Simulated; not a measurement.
**Rb2H3: what a guessed cell relaxes into**

Where does this trial cell of Rb2H3 go when cell and atoms are let free?

Computed with an electronic-structure code (DFT PBE, scalar-relativistic, plane waves, PAW, unless a step's input says otherwise).

## (1) The system as given

The structure is hexagonal, space group P6/mmm (No. 191). The conventional cell has a = 4.824 Å, b = 4.824 Å, c = 11.183 Å, α = 90.00°, β = 90.00°, γ = 120.00°. Rb (site symmetry -6m2) has 3 Rb at 2.79 Å as nearest neighbours. Around H (site symmetry mmm) lie 4 H at 2.41 Å.

Coordinates:

```
Rb H
1.0
     4.82407    0.00000    0.00000
    -2.41204    4.17777    0.00000
     0.00000    0.00000   11.18321
Rb H
2 3
Direct
  0.33333 0.66667 0.50000
  0.66667 0.33333 0.50000
  0.50000 0.00000 0.00000
  0.00000 0.50000 0.00000
  0.50000 0.50000 0.00000
```

The cell is invented: random cell by space group and Wyckoff sites (P6/mmm, No. 191). Its size is a rough estimate.

## (2) Probe: one point on a coarse mesh

The input, input.yaml:

```yaml
crystal:
  lattice:
    - [4.82407179, 0.0, 0.0]
    - [-2.4120359, 4.17776872, 0.0]
    - [0.0, 0.0, 11.18320562]
  atoms:
    - { symbol: Rb, position: [0.33333333, 0.66666667, 0.5] }
    - { symbol: Rb, position: [0.66666667, 0.33333333, 0.5] }
    - { symbol: H, position: [0.5, 0.0, 0.0] }
    - { symbol: H, position: [0.0, 0.5, 0.0] }
    - { symbol: H, position: [0.5, 0.5, 0.0] }
basis:
  ecutwfc: 420
kpoints:
  mp_grid: { grid: [6, 6, 2] }
hamiltonian:
  xc: pbe
scf:
  occupations: { method: gaussian, width: 0.1 }
  lower_state_search: "off"
output:
  forces: true
  stress: true
  eigenvalues: true
```

Command:

```sh
$ dft run input.yaml --threads 1 --pin off --max-ram 2048MiB --backend cpu --events-out ev --progress --plain --runs-dir out
```

Standard output, cut to the lines that bear on the results:

```text
Warning: RAYON_NUM_THREADS=1 ignored (pool sized by the plan → 1); use --threads N
[...]
Pseudopotentials: kind: paw
Pseudopotential: Rb, paw, valence charge 9, recommended cutoff 420 eV (normal), Rb.paw
Pseudopotential: H, paw, valence charge 1, recommended cutoff 420 eV (normal), H.paw
Functional definition: PBE
[...]
Crystal: 5 atoms, lattice volume = 225.385 Å³
Basis set: ecut = 420 eV, 4405 PW (Γ), exchange–correlation on 72×72×150 points (8 copies of the dense FFT grid, shifted against one another)
Bands: 16, of which v1, the nominal top of the filled ones, is band 11 counted from 1 (10 counted from 0)
Symmetry: 24 space group operations
Space group: P6/mmm (ITA 191), of the structure as read, at distance tolerance 6.1e-5 Å
[...]
Fermi energy:    0.012659 eV
[...]
--- Forces (eV/Å), atoms counted from 1 ---
  atom   1  Rb    -0.00000000    -0.00000000     0.00000000
  atom   2  Rb     0.00000000     0.00000000     0.00000000
  atom   3  H      0.00000000     0.00000000     0.00000000
  atom   4  H      0.00000000     0.00000000     0.00000000
  atom   5  H     -0.00000000     0.00000000     0.00000000
[...]
--- Stress (GPa, compression-positive) ---
        3.641133      -0.000000       0.000000
       -0.000000       3.641133       0.000000
        0.000000       0.000000      -0.985017
  P = ⅓ Tr σ = 2.0991 GPa (20.991 kbar)
--- Band table (eV; the first three rows and the last of 14) ---
  k-point 0: bands = ["-30.4838", "-29.1980", "-15.4384", "-15.4384", "-14.4675", "-13.2844", "-12.7072", "-12.7072", "-3.0829", "-1.1287", "1.2037", "1.2037", "1.4261", "1.6473", "2.7903", "2.7903"]
[...]
```

It took 4.3 s on 1 thread of Arm Neoverse V2, shared host; peak memory 0.39 GiB.

The probe gives pressure 2.1 GPa, largest force 0.00 eV/Å, gap on this mesh none (metal). A cheap, loose relaxation comes first.

[end of part 1 of 3]
